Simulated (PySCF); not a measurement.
# C₃H₂BF₂N: core binding energies at several levels of theory, part 2 of 4

PySCF 2.14.0. Atoms count from 0.

### 5 X-ray photoelectron lines: PBE0, X2C

What the job is given:

```
{"job": {"kind": "xps", "xc": "PBE0"}, "charge": 0, "multiplicity": 1}
N      2.664471    -0.491713     0.191572
C      1.693892     0.100225     0.763478
C      0.334915     0.120762     0.306022
C     -0.818267     0.132053    -0.092105
B     -2.257371     0.141522    -0.595848
F     -3.131991    -0.739760    -0.165552
F     -2.661125     1.029533    -1.475533
H      2.342684    -0.963620    -0.661237
H      1.888899     0.653629     1.696831
```

Level: delta-SCF UKS PBE0, pcX-2 on the ionised atom, pcseg-1 elsewhere, spin-free X2C.

The program printed:

```text
ground state, core basis on atom 0 (N), 139 functions
  cycle   1  E = -394.54741706  |g| = 6.28e-01
  cycle   2  E = -394.44844008  |g| = 9.69e-01
  cycle   3  E = -394.61893800  |g| = 1.50e-01
  cycle   4  E = -394.62378507  |g| = 5.69e-02
  cycle   5  E = -394.62441385  |g| = 1.56e-02
  cycle   6  E = -394.62445701  |g| = 7.51e-03
  cycle   7  E = -394.62446990  |g| = 2.16e-03
  cycle   8  E = -394.62447116  |g| = 3.39e-04
  E(ground) = -394.62436329 Eh
hole in N 1s of atom 0
  cycle   1  E = -379.03740214  |g| = 1.86e+00
  cycle   2  E = -378.15382051  |g| = 2.14e+00
  cycle   3  E = -379.56647681  |g| = 5.81e-01
  cycle   4  E = -379.60409061  |g| = 4.97e-01
  cycle   5  E = -379.74169170  |g| = 1.39e-01
  cycle   6  E = -379.75061527  |g| = 3.51e-02
  cycle   7  E = -379.75126105  |g| = 1.03e-02
  cycle   8  E = -379.75131349  |g| = 3.03e-03
  cycle   9  E = -379.75132476  |g| = 1.56e-03
  cycle  10  E = -379.75133046  |g| = 1.19e-03
  cycle  11  E = -379.75133186  |g| = 3.77e-04
  E(ion) = -379.75120672 Eh   <S^2> = 0.7731   hole on atom = 1.000   binding energy = 404.719 eV
ground state, core basis on atom 1 (C), 139 functions
  cycle   1  E = -394.61618588  |g| = 6.55e-02
  cycle   2  E = -394.61547620  |g| = 6.46e-02
  cycle   3  E = -394.61610195  |g| = 3.73e-02
  cycle   4  E = -394.61641185  |g| = 6.33e-03
  cycle   5  E = -394.61642253  |g| = 1.36e-03
  cycle   6  E = -394.61642196  |g| = 1.22e-04
  E(ground) = -394.61644464 Eh
hole in C 1s of atom 1
  cycle   1  E = -383.30413437  |g| = 1.51e+00
  cycle   2  E = -382.55792512  |g| = 1.83e+00
  cycle   3  E = -383.69900627  |g| = 5.52e-01
  cycle   4  E = -383.76711977  |g| = 4.02e-01
  cycle   5  E = -383.84916820  |g| = 9.51e-02
  cycle   6  E = -383.85249001  |g| = 4.05e-02
  cycle   7  E = -383.85330895  |g| = 1.49e-02
  cycle   8  E = -383.85351264  |g| = 5.66e-03
  cycle   9  E = -383.85365884  |g| = 4.79e-03
  cycle  10  E = -383.85379163  |g| = 3.38e-03
  cycle  11  E = -383.85391121  |g| = 1.68e-03
  cycle  12  E = -383.85392469  |g| = 6.28e-04
  cycle  13  E = -383.85392739  |g| = 3.61e-04
  E(ion) = -383.85393971 Eh   <S^2> = 0.8270   hole on atom = 1.000   binding energy = 292.863 eV
ground state, core basis on atom 2 (C), 139 functions
  cycle   1  E = -394.61741480  |g| = 6.13e-02
  cycle   2  E = -394.61735338  |g| = 2.63e-02
  cycle   3  E = -394.61728746  |g| = 3.05e-02
  cycle   4  E = -394.61749557  |g| = 9.17e-03
  cycle   5  E = -394.61751891  |g| = 5.47e-04
  cycle   6  E = -394.61751846  |g| = 2.39e-04
  E(ground) = -394.61769087 Eh
hole in C 1s of atom 2
  cycle   1  E = -383.34246725  |g| = 1.52e+00
  cycle   2  E = -382.38791698  |g| = 1.99e+00
  cycle   3  E = -383.72180199  |g| = 6.80e-01
  cycle   4  E = -383.87497470  |g| = 2.63e-01
  cycle   5  E = -383.90299480  |g| = 8.97e-02
  cycle   6  E = -383.90577565  |g| = 4.06e-02
  cycle   7  E = -383.90665756  |g| = 1.33e-02
  cycle   8  E = -383.90682846  |g| = 7.14e-03
  cycle   9  E = -383.90694805  |g| = 4.93e-03
  cycle  10  E = -383.90704857  |g| = 2.60e-03
  cycle  11  E = -383.90708461  |g| = 9.81e-04
  cycle  12  E = -383.90708737  |g| = 4.97e-04
  E(ion) = -383.90724770 Eh   <S^2> = 0.8183   hole on atom = 1.000   binding energy = 291.446 eV
ground state, core basis on atom 3 (C), 139 functions
  cycle   1  E = -394.61676174  |g| = 6.32e-02
  cycle   2  E = -394.61594368  |g| = 6.27e-02
  cycle   3  E = -394.61644386  |g| = 4.43e-02
  cycle   4  E = -394.61694446  |g| = 6.73e-04
  cycle   5  E = -394.61694421  |g| = 2.32e-04
  E(ground) = -394.61700848 Eh
hole in C 1s of atom 3
  cycle   1  E = -383.36191447  |g| = 1.52e+00
  cycle   2  E = -381.54534465  |g| = 2.31e+00
  cycle   3  E = -383.57579928  |g| = 8.37e-01
  cycle   4  E = -383.84356771  |g| = 4.34e-01
  cycle   5  E = -383.91080139  |g| = 2.07e-01
  cycle   6  E = -383.93007774  |g| = 3.98e-02
  cycle   7  E = -383.93090794  |g| = 1.79e-02
  cycle   8  E = -383.93112267  |g| = 5.75e-03
  cycle   9  E = -383.93120039  |g| = 3.47e-03
  cycle  10  E = -383.93126457  |g| = 2.51e-03
  cycle  11  E = -383.93127438  |g| = 8.62e-04
  cycle  12  E = -383.93127704  |g| = 3.98e-04
  E(ion) = -383.93134007 Eh   <S^2> = 0.8039   hole on atom = 1.000   binding energy = 290.772 eV
ground state, core basis on atom 4 (B), 139 functions
  cycle   1  E = -394.61675630  |g| = 5.21e-02
  cycle   2  E = -394.61675567  |g| = 2.98e-02
  cycle   3  E = -394.61686699  |g| = 1.81e-02
  cycle   4  E = -394.61691664  |g| = 8.40e-03
  cycle   5  E = -394.61693515  |g| = 1.66e-03
  cycle   6  E = -394.61693647  |g| = 2.44e-04
  E(ground) = -394.61673315 Eh
hole in B 1s of atom 4
  cycle   1  E = -386.88631353  |g| = 1.17e+00
  cycle   2  E = -384.40756979  |g| = 2.07e+00
  cycle   3  E = -386.67881163  |g| = 9.96e-01
  cycle   4  E = -387.22918075  |g| = 2.66e-01
  cycle   5  E = -387.26015562  |g| = 1.43e-01
  cycle   6  E = -387.26909277  |g| = 5.98e-02
  cycle   7  E = -387.27049259  |g| = 2.82e-02
  cycle   8  E = -387.27090448  |g| = 1.06e-02
  cycle   9  E = -387.27098958  |g| = 5.23e-03
  cycle  10  E = -387.27103148  |g| = 2.12e-03
  cycle  11  E = -387.27105151  |g| = 1.38e-03
  cycle  12  E = -387.27106452  |g| = 8.06e-04
  cycle  13  E = -387.27106639  |g| = 3.68e-04
  E(ion) = -387.27085631 Eh   <S^2> = 0.8009   hole on atom = 1.000   binding energy = 199.891 eV
ground state, core basis on atom 5 (F), 139 functions
  cycle   1  E = -394.66369787  |g| = 1.12e-01
  cycle   2  E = -394.66340898  |g| = 5.53e-02
  cycle   3  E = -394.66332159  |g| = 5.68e-02
  cycle   4  E = -394.66386512  |g| = 1.30e-02
  cycle   5  E = -394.66390658  |g| = 1.17e-03
  cycle   6  E = -394.66390585  |g| = 2.03e-04
  E(ground) = -394.66385504 Eh
hole in F 1s of atom 5
  cycle   1  E = -368.30180090  |g| = 2.59e+00
  cycle   2  E = -368.36572784  |g| = 1.99e+00
  cycle   3  E = -369.09293635  |g| = 4.63e-01
  cycle   4  E = -369.06366055  |g| = 4.91e-01
  cycle   5  E = -369.19435877  |g| = 5.90e-02
  cycle   6  E = -369.19580288  |g| = 2.62e-02
  cycle   7  E = -369.19604094  |g| = 6.87e-03
  cycle   8  E = -369.19606284  |g| = 2.86e-03
  cycle   9  E = -369.19606688  |g| = 1.07e-03
  cycle  10  E = -369.19606688  |g| = 3.47e-04
  E(ion) = -369.19599783 Eh   <S^2> = 0.7549   hole on atom = 1.000   binding energy = 693.016 eV
```

Wall time 54 s (1 thread of Arm Neoverse N1, shared host); peak memory 0.5 GiB.

Binding energies by hole, beside the orbital energy of the ground state; the difference holds orbital relaxation and, for a density functional, its self-interaction error:

```tsv
hole	stands for	environment	ΔSCF (eV)	−ε (eV)	⟨S²⟩
N1s on N0	N0	imine nitrogen	404.72	392.3	0.773
C1s on C1	C1	C=N carbon	292.86	280.8	0.827
C1s on C2	C2	alkyne carbon	291.45	279.8	0.818
C1s on C3	C3	alkyne carbon	290.77	279.3	0.804
B1s on B4	B4	boron bonded to C, 2 F	199.89	188.3	0.801
F1s on F5	F5, F6	fluorine bonded to B	693.02	675.6	0.755
```

Each hole run stands for the others of its class of like atoms.

### 6 X-ray photoelectron lines: PBE, X2C

The job, as its differences from that of step 5:

```diff
@@ -1,2 +1,2 @@
-{"job": {"kind": "xps", "xc": "PBE0"}, "charge": 0, "multiplicity": 1}
+{"job": {"kind": "xps", "xc": "PBE"}, "charge": 0, "multiplicity": 1}
 N      2.664471    -0.491713     0.191572
```

Method: delta-SCF UKS PBE, pcX-2 on the ionised atom, pcseg-1 elsewhere, spin-free X2C.

The program printed:

```text
ground state, core basis on atom 0 (N), 139 functions
  cycle   1  E = -394.54147709  |g| = 6.57e-01
  cycle   2  E = -394.28777658  |g| = 1.31e+00
  cycle   3  E = -394.60163429  |g| = 3.10e-01
  cycle   4  E = -394.62614236  |g| = 8.03e-02
  cycle   5  E = -394.62731780  |g| = 3.11e-02
  cycle   6  E = -394.62747856  |g| = 1.58e-02
  cycle   7  E = -394.62753858  |g| = 5.82e-03
  cycle   8  E = -394.62754802  |g| = 1.23e-03
  cycle   9  E = -394.62754725  |g| = 3.05e-04
  E(ground) = -394.62739987 Eh
hole in N 1s of atom 0
  cycle   1  E = -379.05672980  |g| = 1.87e+00
  cycle   2  E = -377.11445547  |g| = 2.63e+00
  cycle   3  E = -379.32609850  |g| = 8.74e-01
  cycle   4  E = -379.33942138  |g| = 8.16e-01
  cycle   5  E = -379.71601463  |g| = 3.19e-01
  cycle   6  E = -379.76367930  |g| = 1.05e-01
  cycle   7  E = -379.76951375  |g| = 3.21e-02
  cycle   8  E = -379.76993065  |g| = 9.24e-03
  cycle   9  E = -379.76996127  |g| = 3.58e-03
  cycle  10  E = -379.76996573  |g| = 1.73e-03
  cycle  11  E = -379.76996867  |g| = 3.03e-04
  E(ion) = -379.76979818 Eh   <S^2> = 0.7664   hole on atom = 1.000   binding energy = 404.296 eV
ground state, core basis on atom 1 (C), 139 functions
  cycle   1  E = -394.61869212  |g| = 8.04e-02
  cycle   2  E = -394.61606000  |g| = 1.12e-01
  cycle   3  E = -394.61788376  |g| = 6.89e-02
  cycle   4  E = -394.61899754  |g| = 1.07e-02
  cycle   5  E = -394.61902202  |g| = 2.21e-03
  cycle   6  E = -394.61902267  |g| = 1.01e-03
  cycle   7  E = -394.61902469  |g| = 2.24e-04
  E(ground) = -394.61905766 Eh
hole in C 1s of atom 1
  cycle   1  E = -383.32530850  |g| = 1.52e+00
  cycle   2  E = -379.58633416  |g| = 2.76e+00
  cycle   3  E = -380.50314383  |g| = 1.99e+00
  cycle   4  E = -383.32335483  |g| = 9.95e-01
  cycle   5  E = -383.75052825  |g| = 4.70e-01
  cycle   6  E = -383.86830436  |g| = 1.22e-01
  cycle   7  E = -383.87347792  |g| = 8.33e-02
  cycle   8  E = -383.87606900  |g| = 5.13e-02
  cycle   9  E = -383.87733491  |g| = 1.68e-02
  cycle  10  E = -383.87748693  |g| = 2.32e-03
  cycle  11  E = -383.87749233  |g| = 8.77e-04
  cycle  12  E = -383.87749475  |g| = 5.63e-04
  cycle  13  E = -383.87749570  |g| = 4.77e-04
  E(ion) = -383.87751701 Eh   <S^2> = 0.7724   hole on atom = 1.000   binding energy = 292.292 eV
ground state, core basis on atom 2 (C), 139 functions
  cycle   1  E = -394.61986653  |g| = 7.60e-02
  cycle   2  E = -394.61923316  |g| = 5.49e-02
  cycle   3  E = -394.61796132  |g| = 8.75e-02
  cycle   4  E = -394.61986874  |g| = 2.25e-02
  cycle   5  E = -394.62000925  |g| = 1.54e-03
  cycle   6  E = -394.62000739  |g| = 5.77e-04
  cycle   7  E = -394.62000832  |g| = 2.60e-04
  E(ground) = -394.62022625 Eh
hole in C 1s of atom 2
  cycle   1  E = -383.36378667  |g| = 1.53e+00
  cycle   2  E = -381.13513946  |g| = 2.62e+00
  cycle   3  E = -383.53999995  |g| = 9.12e-01
  cycle   4  E = -383.35894521  |g| = 1.02e+00
  cycle   5  E = -383.81573710  |g| = 4.42e-01
  cycle   6  E = -383.91208958  |g| = 1.93e-01
  cycle   7  E = -383.92652752  |g| = 9.56e-02
  cycle   8  E = -383.92954412  |g| = 3.64e-02
  cycle   9  E = -383.93024797  |g| = 8.51e-03
  cycle  10  E = -383.93029758  |g| = 1.40e-03
  cycle  11  E = -383.93030233  |g| = 7.58e-04
  cycle  12  E = -383.93030483  |g| = 1.02e-03
  cycle  13  E = -383.93030416  |g| = 2.02e-04
  E(ion) = -383.93050521 Eh   <S^2> = 0.7840   hole on atom = 1.000   binding energy = 290.882 eV
ground state, core basis on atom 3 (C), 139 functions
  cycle   1  E = -394.61940620  |g| = 7.84e-02
  cycle   2  E = -394.61620290  |g| = 1.14e-01
  cycle   3  E = -394.61788875  |g| = 8.13e-02
  cycle   4  E = -394.61964878  |g| = 1.08e-02
  cycle   5  E = -394.61967605  |g| = 2.14e-03
  cycle   6  E = -394.61967703  |g| = 7.30e-04
  cycle   7  E = -394.61967728  |g| = 2.01e-04
  E(ground) = -394.61975130 Eh
hole in C 1s of atom 3
  cycle   1  E = -383.38114500  |g| = 1.53e+00
  cycle   2  E = -379.06807957  |g| = 2.90e+00
  cycle   3  E = -382.92768334  |g| = 1.38e+00
  cycle   4  E = -383.89518157  |g| = 3.59e-01
  cycle   5  E = -383.87676488  |g| = 3.95e-01
  cycle   6  E = -383.94868213  |g| = 7.80e-02
  cycle   7  E = -383.95158832  |g| = 3.26e-02
  cycle   8  E = -383.95204035  |g| = 1.33e-02
  cycle   9  E = -383.95212535  |g| = 4.52e-03
  cycle  10  E = -383.95213319  |g| = 1.42e-03
  cycle  11  E = -383.95213585  |g| = 5.24e-04
  cycle  12  E = -383.95213649  |g| = 1.49e-04
  E(ion) = -383.95221286 Eh   <S^2> = 0.7812   hole on atom = 1.000   binding energy = 290.279 eV
ground state, core basis on atom 4 (B), 139 functions
  cycle   1  E = -394.61918568  |g| = 6.24e-02
  cycle   2  E = -394.61900698  |g| = 4.34e-02
  cycle   3  E = -394.61914620  |g| = 3.38e-02
  cycle   4  E = -394.61925772  |g| = 2.03e-02
  cycle   5  E = -394.61937082  |g| = 4.61e-03
  cycle   6  E = -394.61937731  |g| = 5.84e-04
  cycle   7  E = -394.61937671  |g| = 3.02e-04
  E(ground) = -394.61910708 Eh
hole in B 1s of atom 4
  cycle   1  E = -386.91017474  |g| = 1.18e+00
  cycle   2  E = -383.10707891  |g| = 2.61e+00
  cycle   3  E = -386.42874297  |g| = 1.19e+00
  cycle   4  E = -387.20181565  |g| = 4.61e-01
  cycle   5  E = -387.01356284  |g| = 6.32e-01
  cycle   6  E = -387.28103112  |g| = 2.10e-01
  cycle   7  E = -387.28721187  |g| = 1.89e-01
  cycle   8  E = -387.30180783  |g| = 8.23e-02
  cycle   9  E = -387.30614724  |g| = 1.93e-02
  cycle  10  E = -387.30640932  |g| = 6.02e-03
  cycle  11  E = -387.30643433  |g| = 6.63e-04
  cycle  12  E = -387.30643371  |g| = 6.22e-04
  cycle  13  E = -387.30643408  |g| = 7.29e-04
  cycle  14  E = -387.30643293  |g| = 3.92e-04
  E(ion) = -387.30615195 Eh   <S^2> = 0.8449   hole on atom = 1.000   binding energy = 198.996 eV
ground state, core basis on atom 5 (F), 139 functions
  cycle   1  E = -394.66573675  |g| = 1.42e-01
  cycle   2  E = -394.66409282  |g| = 1.04e-01
  cycle   3  E = -394.66238357  |g| = 1.30e-01
  cycle   4  E = -394.66537878  |g| = 5.36e-02
  cycle   5  E = -394.66609227  |g| = 3.12e-03
  cycle   6  E = -394.66609489  |g| = 6.22e-04
  cycle   7  E = -394.66609425  |g| = 3.70e-04
  E(ground) = -394.66601986 Eh
hole in F 1s of atom 5
  cycle   1  E = -368.31169895  |g| = 2.61e+00
  cycle   2  E = -365.84244376  |g| = 2.84e+00
  cycle   3  E = -365.06429268  |g| = 2.39e+00
  cycle   4  E = -368.90923381  |g| = 8.31e-01
  cycle   5  E = -368.88931366  |g| = 8.40e-01
  cycle   6  E = -369.12826647  |g| = 3.97e-01
  cycle   7  E = -369.20816202  |g| = 8.71e-02
  cycle   8  E = -369.21151403  |g| = 4.95e-02
  cycle   9  E = -369.21254566  |g| = 1.44e-02
  cycle  10  E = -369.21265265  |g| = 3.57e-03
  cycle  11  E = -369.21265904  |g| = 1.31e-03
  cycle  12  E = -369.21265969  |g| = 2.07e-04
  E(ion) = -369.21255814 Eh   <S^2> = 0.7539   hole on atom = 1.000   binding energy = 692.624 eV
```

Run time: 27 s. Hardware: 1 thread of Arm Neoverse N1, shared host; peak memory 0.5 GiB.

Binding energies by hole, beside the orbital energy of the ground state; the difference holds orbital relaxation and, for a density functional, its self-interaction error:

```tsv
hole	stands for	environment	ΔSCF (eV)	−ε (eV)	⟨S²⟩
N1s on N0	N0	imine nitrogen	404.30	381.3	0.766
C1s on C1	C1	C=N carbon	292.29	271.4	0.772
C1s on C2	C2	alkyne carbon	290.88	270.4	0.784
C1s on C3	C3	alkyne carbon	290.28	269.9	0.781
B1s on B4	B4	boron bonded to C, 2 F	199.00	180.4	0.845
F1s on F5	F5, F6	fluorine bonded to B	692.62	661.5	0.754
```

Each hole run stands for the others of its class of like atoms.

(Continued in part 3 of 4.)
